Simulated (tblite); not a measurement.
# GFN1-xTB (GB ε = 20.7, born kernel p16) run of C2HClFGaS (SMILES [F][Ga]1[S]C=[C]1Cl)

Aim: a structure relaxation of C2HClFGaS. 

Program for the calculation: tblite 0.8.0.

7 further runs of the same task are left out: 7 set aside as unsound or not needed.

**1. The structure to begin with**

C2HClFGaS: 7 atoms, total charge 0, spin state singlet. SMILES: `[F][Ga]1[S]C=[C]1Cl`. The shape comes from GFN2-xTB, which is rough for such elements, and wasn't checked as a minimum. The run starts from this shape.

Bond lengths: F1–Ga2 1.766 Å, Ga2–S3 2.367 Å, S3–C4 1.739 Å, Ga2–C5 2.103 Å, C4–C5 1.336 Å, C5–Cl6 1.689 Å, C4–H7 1.078 Å. Angles: F1–Ga2–S3 139.9°, F1–Ga2–C5 147.1°, S3–Ga2–C5 73.0°, Ga2–S3–C4 74.8°, S3–C4–C5 119.6°, Ga2–C5–C4 92.6°, Ga2–C5–Cl6 139.9°, C4–C5–Cl6 127.5°, S3–C4–H7 115.3°, C5–C4–H7 125.1°.

**2. A structure relaxation at GFN1-xTB (GB ε = 20.7, born kernel p16)**

xtb_job.py reads:

```python
# GFN1-xTB geometry optimisation
import json
import numpy as np
from tblite.interface import Calculator
from tblite.interface import symbols_to_numbers
from scipy.optimize import minimize

geometry = """
F     -1.807450    -2.142770     1.639510
Ga    -0.685750    -1.112870     0.744420
S      1.477600    -1.194830    -0.212410
C      0.885510     0.403720    -0.558130
C     -0.331890     0.761810    -0.139300
Cl    -1.100220     2.248760    -0.363810
H      1.562200     1.036190    -1.110280
"""
lines = [l.split() for l in geometry.strip().splitlines()]
symbols = [l[0] for l in lines]
numbers = np.array(symbols_to_numbers(symbols))
positions = np.array([l[1:4] for l in lines], float) / 0.5291772

calc = Calculator("GFN1-xTB", numbers, positions, charge=0, uhf=0)
calc.set("verbosity", 0)
calc.add("gb-solvation", 20.7, "p16")
last, frames, energies, grads = [None], [], [], []

def fun(x):
    calc.update(x.reshape(-1, 3))
    last[0] = calc.singlepoint(last[0])
    return float(last[0].get('energy')), last[0].get('gradient').ravel()

def show(x):
    e, g = fun(x)
    frames.append(x.reshape(-1, 3).tolist())
    energies.append(e)
    grads.append(g.reshape(-1, 3).tolist())
    print(f"{len(energies) - 1:4d} {e:16.9f} {np.abs(g).max():12.3e} {np.linalg.norm(g):12.3e}")

print("step      energy/Eh       max grad     grad norm")
show(positions.ravel())
opt = minimize(fun, positions.ravel(), jac=True, method="BFGS", callback=show, options={"gtol": 0.0003, "maxiter": 200})
print("converged:", opt.success, "-", opt.message)
fun(opt.x)
sp = last[0]
final = opt.x.reshape(-1, 3)
print("final geometry (angstrom)")
for s, p in zip(symbols, final * 0.529177210903):
    print(f"{s:<2} {p[0]:12.6f} {p[1]:12.6f} {p[2]:12.6f}")
print(f"E(total): {sp.get('energy') * 2625.4996:.8f} kJ/mol")
eps = np.atleast_2d(sp.get("orbital-energies")) * 27.211386
occ = np.atleast_2d(sp.get("orbital-occupations"))
filled = occ.sum(axis=0) if eps.shape[0] == 1 else occ[0]
homo = np.nonzero(filled > 0.5)[0].max()
print(f"HOMO {eps[0, homo]:.4f} eV")
if homo + 1 < eps.shape[1]:
    print(f"LUMO {eps[0, homo + 1]:.4f} eV, gap {eps[0, homo + 1] - eps[0, homo]:.4f} eV")
mu = sp.get("dipole") * 2.541746
print(f"|mu|: {np.linalg.norm(mu):.4f} D, components " + " ".join(f"{c:.4f}" for c in mu))
q = sp.get("charges")
print("Charges:", " ".join(f"{s}{i + 1}={c:+.4f}" for i, (s, c) in enumerate(zip(symbols, q))))
out = {k: np.asarray(sp.get(k)).tolist() for k in ("energy", "gradient", "charges", "dipole", "orbital-energies", "orbital-occupations")}
out.update(symbols=symbols, positions=(positions * 0.529177210903).tolist(), final=final.tolist(), frames=frames, step_energies=energies, grads=grads, success=bool(opt.success))
json.dump(out, open("results.json", "w"))
```

Launch:

```bash
$ python xtb_job.py
```

What it wrote:

```text
step      energy/Eh       max grad     grad norm
   0    -19.188368034    3.130e-02    5.221e-02
   1    -19.190622222    1.728e-02    3.610e-02
   2    -19.193042484    7.845e-03    2.171e-02
   3    -19.193449521    7.693e-03    1.848e-02
   4    -19.194089469    6.631e-03    1.325e-02
   5    -19.194516779    4.522e-03    1.131e-02
   6    -19.194627764    3.331e-03    9.133e-03
   7    -19.194775598    2.632e-03    5.011e-03
   8    -19.194815643    2.432e-03    4.172e-03
   9    -19.194836659    1.653e-03    3.222e-03
  10    -19.194852057    1.106e-03    1.984e-03
  11    -19.194856993    6.507e-04    1.273e-03
  12    -19.194858962    3.943e-04    7.636e-04
  13    -19.194859661    3.659e-04    6.137e-04
  14    -19.194860414    4.012e-04    7.003e-04
  15    -19.194861564    4.427e-04    9.411e-04
  16    -19.194863220    5.286e-04    1.086e-03
  17    -19.194864774    4.319e-04    9.135e-04
  18    -19.194865833    3.537e-04    6.898e-04
  19    -19.194866653    2.882e-04    7.109e-04
converged: True - Optimization terminated successfully.
final geometry (angstrom)
F     -1.737194    -2.104231     1.593808
Ga    -0.642888    -1.070048     0.706350
S      1.408873    -1.252167    -0.157979
C      0.875060     0.407230    -0.554459
C     -0.351706     0.715549    -0.113285
Cl    -1.100080     2.253822    -0.364866
H      1.547934     1.049854    -1.109568
E(total): -50396.11472031 kJ/mol
HOMO -10.6975 eV
LUMO -7.2315 eV, gap 3.4660 eV
|mu|: 1.3562 D, components 0.9135 0.7372 -0.6792
Charges: F1=-0.3800 Ga2=+0.5649 S3=-0.1438 C4=+0.0313 C5=-0.0081 Cl6=-0.1092 H7=+0.0450
```

It took 0.48 s on 1 thread of Arm Neoverse V2, shared host.

Step by step:

```tsv
step	energy from the first frame kept (eV)	largest force (eV/Å)
0	0.0000	1.7245
1	-0.0613	1.0512
2	-0.1272	0.6130
3	-0.1383	0.5999
4	-0.1557	0.5105
5	-0.1673	0.3344
6	-0.1703	0.2521
7	-0.1744	0.1446
8	-0.1754	0.1427
9	-0.1760	0.1085
10	-0.1764	0.0637
11	-0.1766	0.0360
12	-0.1766	0.0223
13	-0.1766	0.0198
14	-0.1767	0.0217
15	-0.1767	0.0261
16	-0.1767	0.0358
17	-0.1768	0.0308
18	-0.1768	0.0231
19	-0.1768	0.0191
```

After the run. Bond lengths: F1–Ga2 1.748 Å, Ga2–S3 2.234 Å, S3–C4 1.788 Å, Ga2–C5 1.986 Å, C4–C5 1.340 Å, C5–Cl6 1.729 Å, C4–H7 1.083 Å. Angles: F1–Ga2–S3 136.3°, F1–Ga2–C5 146.4°, S3–Ga2–C5 77.2°, Ga2–S3–C4 74.7°, S3–C4–C5 114.5°, Ga2–C5–C4 93.6°, Ga2–C5–Cl6 142.8°, C4–C5–Cl6 123.6°, S3–C4–H7 118.6°, C5–C4–H7 126.9°.

**3. What came out**

Level: GFN1-xTB (GB ε = 20.7, born kernel p16).

| quantity | value |
| --- | --- |
| total energy at the end | -19.19487 Eh |
| dipole moment | 1.36 D |
| HOMO energy | -10.70 eV |
| LUMO energy | -7.23 eV |
| HOMO–LUMO gap | 3.47 eV |

At the final geometry: Bond lengths: F1–Ga2 1.748 Å, Ga2–S3 2.234 Å, S3–C4 1.788 Å, Ga2–C5 1.986 Å, C4–C5 1.340 Å, C5–Cl6 1.729 Å, C4–H7 1.083 Å. Angles: F1–Ga2–S3 136.3°, F1–Ga2–C5 146.4°, S3–Ga2–C5 77.2°, Ga2–S3–C4 74.7°, S3–C4–C5 114.5°, Ga2–C5–C4 93.6°, Ga2–C5–Cl6 142.8°, C4–C5–Cl6 123.6°, S3–C4–H7 118.6°, C5–C4–H7 126.9°. The optimisation took 19 steps and changed the energy by -0.177 eV. Mulliken charges run from -0.38 on F1 to +0.56 on Ga2.
